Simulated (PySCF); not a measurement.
# CrF₄ (-2): ligand-field states, part 3 of 3

PySCF 2.14.0. Atoms count from 0.

## 8. Ligand-field states: state-averaged CASSCF (angle to the S4 axis at 80°) in water

The job: settings as JSON, then the geometry in Å.

```
{"job": {"kind": "lf", "basis": {"metal": "x2c-TZVPall", "ligand": "x2c-SVPall"}, "nevpt": true, "solvent": "water", "reuse": true}, "charge": -2, "metal": "Cr", "open_shell": "d4"}
Cr     0.000000     0.000000     0.000000
F      1.378801     1.378801     0.343823
F     -1.378801    -1.378801     0.343823
F     -1.378801     1.378801    -0.343823
F      1.378801    -1.378801    -0.343823
```

With the program's defaults for keys left out, this is: state-averaged CASSCF of the metal d shell, SC-NEVPT2 on the averaged canonical orbitals, state-interaction spin-orbit coupling.

The log of the run:

```text
basis functions 104, electrons 62, active (4e, 5o)
start from the orbitals of the previous structure
stage 1: DIIS on the effective Fock matrix, level shift 0.30
cycle   1  E = -1447.0744707222  dE = -1.447e+03  max|g| = 9.774e-01
cycle   2  E = -1447.6328880780  dE = -5.584e-01  max|g| = 3.008e-01
cycle   3  E = -1447.6857139540  dE = -5.283e-02  max|g| = 1.097e-01
cycle   4  E = -1447.6937834329  dE = -8.069e-03  max|g| = 4.032e-02
cycle   5  E = -1447.6956935921  dE = -1.910e-03  max|g| = 1.628e-02
cycle   6  E = -1447.6960705432  dE = -3.770e-04  max|g| = 7.505e-03
cycle   7  E = -1447.6961948208  dE = -1.243e-04  max|g| = 4.377e-03
cycle   8  E = -1447.6962337256  dE = -3.890e-05  max|g| = 2.559e-03
cycle   9  E = -1447.6962461676  dE = -1.244e-05  max|g| = 1.549e-03
cycle  10  E = -1447.6962501043  dE = -3.937e-06  max|g| = 8.671e-04
cycle  11  E = -1447.6962514650  dE = -1.361e-06  max|g| = 4.998e-04
cycle  12  E = -1447.6962518175  dE = -3.526e-07  max|g| = 2.906e-04
cycle  13  E = -1447.6962519111  dE = -9.354e-08  max|g| = 1.578e-04
cycle  14  E = -1447.6962519357  dE = -2.461e-08  max|g| = 7.878e-05
cycle  15  E = -1447.6962519432  dE = -7.555e-09  max|g| = 4.018e-05
cycle  16  E = -1447.6962519459  dE = -2.641e-09  max|g| = 2.465e-05
cycle  17  E = -1447.6962519466  dE = -7.071e-10  max|g| = 1.419e-05
cycle  18  E = -1447.6962519468  dE = -2.442e-10  max|g| = 7.648e-06
converged average energy = -1447.6962519468

 mult deg   label        CASSCF/cm-1   NEVPT2/cm-1
   5   1   5B2                 0.0           0.0
   5   1   5B1             10943.8       12795.9
   3   2   3E              19970.5       17336.6
   5   2   5E              15709.6       17539.7
   3   1   3B2             19844.5       18276.1
   3   1   3A2             21024.6       19557.4
   3   1   3A1             23196.8       21303.0
   5   1   5A1             18383.3       21657.7
   3   2   3E              24760.5       22218.8
   3   1   3B2             25026.4       22483.1
   3   1   3A2             25688.3       22678.1
   3   2   3E              25428.7       24034.0
   1   1   1A1             28847.6       26256.5
   1   2   1E              28983.9       26680.5
   1   1   1A1             31639.3       27224.0
   1   1   1B2             29122.0       27259.2
   3   1   3B1             29822.5       27875.7
   3   2   3E              30342.6       29719.5
   3   2   3E              31617.1       30020.7
   3   1   3A2             30838.6       30751.5
   1   1   1B1             33952.0       30845.3
   3   1   3B1             30737.3       30868.6
   1   1   1A2             34212.7       31329.4
   3   1   3A2             32688.2       31564.8
   1   2   1E              34357.7       31730.4
   1   2   1E              36225.5       33275.0
   1   1   1A1             35789.9       33716.8
   1   1   1B1             36863.3       34192.6
   3   1   3A1             34988.3       34332.4
   1   1   1B2             39165.5       34672.8
   3   2   3E              36417.4       36600.2
   3   1   3B1             37754.6       36720.5
   3   2   3E              36854.3       37007.0
   3   1   3B2             37148.4       37070.1
   3   1   3A2             40481.7       37462.8
   1   1   1A1             40358.6       38203.9
   1   2   1E              41128.9       39335.6
   1   1   1A2             40901.1       39425.9
   1   2   1E              42356.9       40555.3
   3   1   3A1             39999.2       41003.7
   1   1   1B2             42529.7       41735.2
   3   2   3E              42658.6       41870.6
   3   2   3E              44030.8       41993.4
   1   1   1B1             43410.2       42012.2
   3   1   3B2             46087.6       44666.1
   3   1   3A1             46329.5       45246.2
   1   1   1A2             49149.7       45804.9
   1   1   1A1             49830.9       45898.5
   3   1   3B1             47948.7       46383.2
   1   1   1B1             48975.0       47462.9
   1   2   1E              51108.8       49415.1
   1   2   1E              52208.5       49500.9
   1   1   1A1             52515.4       51309.0
   1   1   1B2             54720.8       51556.9
   1   1   1B2             53208.9       51788.5
   1   2   1E              58039.6       53800.4
   3   1   3A2             57191.3       54932.2
   3   2   3E              59332.9       55896.9
   3   1   3B2             64595.9       59827.9
   1   1   1B1             64198.5       61624.1

spin-orbit levels / cm-1
      0.00  x2  5B2 1.00
      5.09  x2  5B2 1.00
      6.78  x1  5B2 1.00
  12794.04  x1  5B1 1.00
  12795.94  x2  5B1 1.00
  12801.64  x1  5B1 1.00
  12801.67  x1  5B1 1.00
  17236.39  x1  3E 0.97
  17246.83  x1  3E 0.98
  17320.60  x2  3E 0.90 5E 0.10
  17368.83  x1  3E 0.66 5E 0.34
  17390.27  x1  3E 0.71 5E 0.29
  17419.18  x2  5E 0.99
  17508.80  x1  5E 0.66 3E 0.34
  17524.73  x1  5E 0.71 3E 0.29
  17551.89  x2  5E 0.90 3E 0.09
  17594.97  x1  5E 0.96
  17599.65  x1  5E 0.97
  17650.89  x2  5E 0.99
  18287.72  x2  3B2 0.98
  18294.87  x1  3B2 0.98
  19559.29  x2  3A2 0.99
  19563.95  x1  3A2 1.00
  21294.71  x1  3A1 0.99
  21296.22  x2  3A1 0.98
  21635.09  x1  5A1 0.95 3A2 0.03
  21641.36  x2  5A1 0.95
  21649.00  x1  5A1 0.97
  21649.40  x1  5A1 0.97
  22143.82  x1  3E 0.90 3B2 0.07
```

Wall time 5.8 s (1 thread of Arm Neoverse V1, shared host); peak memory 0.29 GiB.

From this job:

```tsv
quantity	value
spin-orbit constant ζ	227 cm⁻¹
```

Powder susceptibility:

```tsv
T (K)	χT (cm³ K/mol)	μ(eff)
2	2.454	4.43
20	2.948	4.86
100	2.967	4.87
300	2.980	4.88
```

## 9. Ligand-field states: state-averaged CASSCF (angle to the S4 axis at 90°) in water

The job: settings as JSON, then the geometry in Å.

```
{"job": {"kind": "lf", "basis": {"metal": "x2c-TZVPall", "ligand": "x2c-SVPall"}, "nevpt": true, "solvent": "water", "reuse": true}, "charge": -2, "metal": "Cr", "open_shell": "d4"}
Cr     0.000000     0.000000     0.000000
F      1.400071     1.400071     0.000000
F     -1.400071    -1.400071     0.000000
F     -1.400071     1.400071     0.000000
F      1.400071    -1.400071     0.000000
```

Level: state-averaged CASSCF of the metal d shell, SC-NEVPT2 on the averaged canonical orbitals, state-interaction spin-orbit coupling.

The log of the run:

```text
basis functions 104, electrons 62, active (4e, 5o)
start from the orbitals of the previous structure
stage 1: DIIS on the effective Fock matrix, level shift 0.30
cycle   1  E = -1446.6612042166  dE = -1.447e+03  max|g| = 1.555e+00
cycle   2  E = -1447.5861522369  dE = -9.249e-01  max|g| = 4.473e-01
cycle   3  E = -1447.6742297536  dE = -8.808e-02  max|g| = 1.566e-01
cycle   4  E = -1447.6874006072  dE = -1.317e-02  max|g| = 5.856e-02
cycle   5  E = -1447.6904051088  dE = -3.005e-03  max|g| = 2.080e-02
cycle   6  E = -1447.6910380491  dE = -6.329e-04  max|g| = 1.028e-02
cycle   7  E = -1447.6912573473  dE = -2.193e-04  max|g| = 6.829e-03
cycle   8  E = -1447.6913404084  dE = -8.306e-05  max|g| = 4.360e-03
cycle   9  E = -1447.6913702059  dE = -2.980e-05  max|g| = 2.673e-03
cycle  10  E = -1447.6913808772  dE = -1.067e-05  max|g| = 1.601e-03
cycle  11  E = -1447.6913847045  dE = -3.827e-06  max|g| = 9.389e-04
cycle  12  E = -1447.6913857071  dE = -1.003e-06  max|g| = 5.295e-04
cycle  13  E = -1447.6913859370  dE = -2.298e-07  max|g| = 2.909e-04
cycle  14  E = -1447.6913859891  dE = -5.210e-08  max|g| = 1.496e-04
cycle  15  E = -1447.6913860049  dE = -1.586e-08  max|g| = 7.429e-05
cycle  16  E = -1447.6913860096  dE = -4.688e-09  max|g| = 3.466e-05
cycle  17  E = -1447.6913860107  dE = -1.113e-09  max|g| = 1.570e-05
cycle  18  E = -1447.6913860110  dE = -3.226e-10  max|g| = 7.281e-06
converged average energy = -1447.6913860110

 mult deg   label        CASSCF/cm-1   NEVPT2/cm-1
   5   1   5B1g                0.0           0.0
   5   1   5B2g            11847.7       14092.2
   3   2   3Eg             20174.6       17478.8
   3   1   3B1g            19790.2       18185.0
   3   1   3A2g            21032.8       19501.2
   5   2   5Eg             17801.7       20047.6
   3   1   3A1g            23359.8       21461.7
   3   2   3Eg             24773.2       21827.2
   3   1   3B1g            25023.0       22509.8
   3   1   3A2g            25947.8       22629.2
   5   1   5A1g            20292.3       24115.7
   3   2   3Eg             25770.3       24614.1
   1   1   1A1g            29092.2       26645.1
   1   2   1Eg             29171.3       26941.6
   1   1   1B1g            29151.7       27237.8
   1   1   1A1g            32265.2       27694.0
   3   1   3B2g            30291.3       28278.7
   1   1   1B2g            34135.2       30705.9
   3   2   3Eg             32434.2       30771.9
   3   2   3Eg             31521.0       31161.3
   1   1   1A2g            34267.9       31458.1
   1   2   1Eg             34525.7       31487.0
   3   1   3B2g            31593.8       32159.4
   3   1   3A2g            31996.5       32235.2
   1   1   1A1g            35384.6       33116.3
   3   1   3A2g            34096.8       33169.0
   1   2   1Eg             36406.4       33522.1
   1   1   1B1g            39110.5       34103.2
   1   1   1B2g            37293.4       34524.5
   3   1   3A1g            35936.8       35563.6
   3   1   3B2g            38814.2       38075.5
   3   2   3Eg             37606.6       38238.1
   3   1   3A2g            41512.9       38359.0
   1   1   1A1g            40942.5       38950.4
   3   1   3B1g            38779.5       39102.6
   3   2   3Eg             38903.2       39525.5
   1   2   1Eg             42110.4       40295.2
   1   1   1A2g            43094.0       41814.5
   1   2   1Eg             43781.3       42418.7
   1   1   1B2g            44306.2       43184.6
   1   1   1B1g            43656.3       43223.8
   3   1   3A1g            41885.8       43523.4
   3   2   3Eg             44668.6       44109.7
   3   2   3Eg             45899.3       44175.5
   1   1   1A2g            49893.2       46990.1
   1   1   1A1g            51316.1       47454.2
   3   1   3B1g            48408.8       47507.4
   3   1   3A1g            48146.9       47653.6
   3   1   3B2g            49887.0       48761.8
   1   1   1B2g            50358.4       49376.0
   1   2   1Eg             53074.2       50918.0
   1   2   1Eg             53126.6       51498.7
   1   1   1B1g            54959.3       52413.6
   1   1   1A1g            54898.4       54150.5
   1   1   1B1g            56338.9       55131.3
   1   2   1Eg             59685.3       55951.1
   3   1   3A2g            59499.1       58240.2
   3   2   3Eg             61552.4       59177.9
   3   1   3B1g            66662.8       62417.0
   1   1   1B2g            66591.1       63439.4

spin-orbit levels / cm-1
      0.00  x2  5B1g 1.00
      4.80  x2  5B1g 1.00
      6.40  x1  5B1g 1.00
  14089.22  x1  5B2g 1.00
  14091.08  x2  5B2g 1.00
  14096.64  x1  5B2g 1.00
  14096.67  x1  5B2g 1.00
  17387.69  x1  3Eg 0.99
  17398.27  x1  3Eg 1.00
  17482.76  x2  3Eg 1.00
  17556.05  x1  3Eg 1.00
  17566.98  x1  3Eg 1.00
  18184.65  x2  3B1g 1.00
  18192.42  x1  3B1g 0.99
  19473.12  x2  3A2g 0.94 5Eg 0.05
  19484.21  x1  3A2g 0.96 5Eg 0.04
  19946.05  x2  5Eg 0.94 3A2g 0.05
  19985.26  x1  5Eg 0.99
  19985.32  x1  5Eg 0.95 3A2g 0.04
  20036.06  x2  5Eg 0.98
  20094.66  x1  5Eg 0.99
  20099.35  x1  5Eg 0.99
  20166.97  x2  5Eg 1.00
  21443.32  x1  3A1g 0.95 3Eg 0.05
  21446.25  x2  3A1g 0.94 3Eg 0.05
  21732.84  x1  3Eg 0.97
  21744.31  x1  3Eg 0.99
  21826.34  x2  3Eg 0.90 3A1g 0.05
  21849.75  x1  3Eg 0.91 3A2g 0.08
  21961.53  x1  3Eg 0.95 3A1g 0.05
```

Run time: 5.8 s. Hardware: 1 thread of Arm Neoverse V1, shared host; peak memory 0.29 GiB.

In short:

```tsv
quantity	value
spin-orbit constant ζ	227 cm⁻¹
```

Powder susceptibility:

```tsv
T (K)	χT (cm³ K/mol)	μ(eff)
2	2.484	4.46
20	2.954	4.86
100	2.970	4.87
300	2.982	4.88
```

## 10. Ligand field across the series

From the NEVPT2 states (cm⁻¹; the spread is that of the fitted one-electron ligand-field levels):

```tsv
step	setting	ground state	next state	orbital spread	Racah B	ζ	μ(eff), 300 K
2	as given	5T2	5E at 4727	4280	805	225	4.67
3	angle to the S4 axis at 45	5E	5A1 at 5429	7566	813	225	4.75
4	angle to the S4 axis at 50	5E	5B2 at 3093	5952	808	225	4.75
5	angle to the S4 axis at 60	5B2	5E at 3795	7514	810	225	4.85
6	angle to the S4 axis at 65	5B2	5E at 7570	10850	824	225	4.87
7	angle to the S4 axis at 72	5B2	5B1 at 10412	15531	854	226	4.88
8	angle to the S4 axis at 80	5B2	5B1 at 12796	20113	886	227	4.88
9	angle to the S4 axis at 90	5B1g	5B2g at 14092	22572	904	227	4.88
```

## 11. Outcome

What follows sums up all 3 parts.

| quantity | value |
| --- | --- |
| spin-orbit constant ζ (step 2, state-averaged CASSCF in water) | 225 cm⁻¹ |
| ground multiplicity, μ(eff) at 300 K (step 2, 4 donors at 1.98 Å) | 5, 4.67 μB |
| ground multiplicity, μ(eff) at 300 K (step 3, 4 donors at 1.98 Å) | 5, 4.75 μB |
| ground multiplicity, μ(eff) at 300 K (step 4, 4 donors at 1.98 Å) | 5, 4.75 μB |
| ground multiplicity, μ(eff) at 300 K (step 5, 4 donors at 1.98 Å) | 5, 4.85 μB |
| ground multiplicity, μ(eff) at 300 K (step 6, 4 donors at 1.98 Å) | 5, 4.87 μB |
| ground multiplicity, μ(eff) at 300 K (step 7, 4 donors at 1.98 Å) | 5, 4.88 μB |
| ground multiplicity, μ(eff) at 300 K (step 8, 4 donors at 1.98 Å) | 5, 4.88 μB |
| ground multiplicity, μ(eff) at 300 K (step 9, 4 donors at 1.98 Å) | 5, 4.88 μB |

In words: In step 2, χT goes from 0.38 at 2 K to 2.72 cm³ K/mol at 300 K, as higher levels fill or mix in. The spread of the ligand-field levels runs from 4280 cm⁻¹ (as given) to 22572 cm⁻¹ (angle to the S4 axis at 90); μ(eff) at 300 K: 4.67 to 4.88 μB.
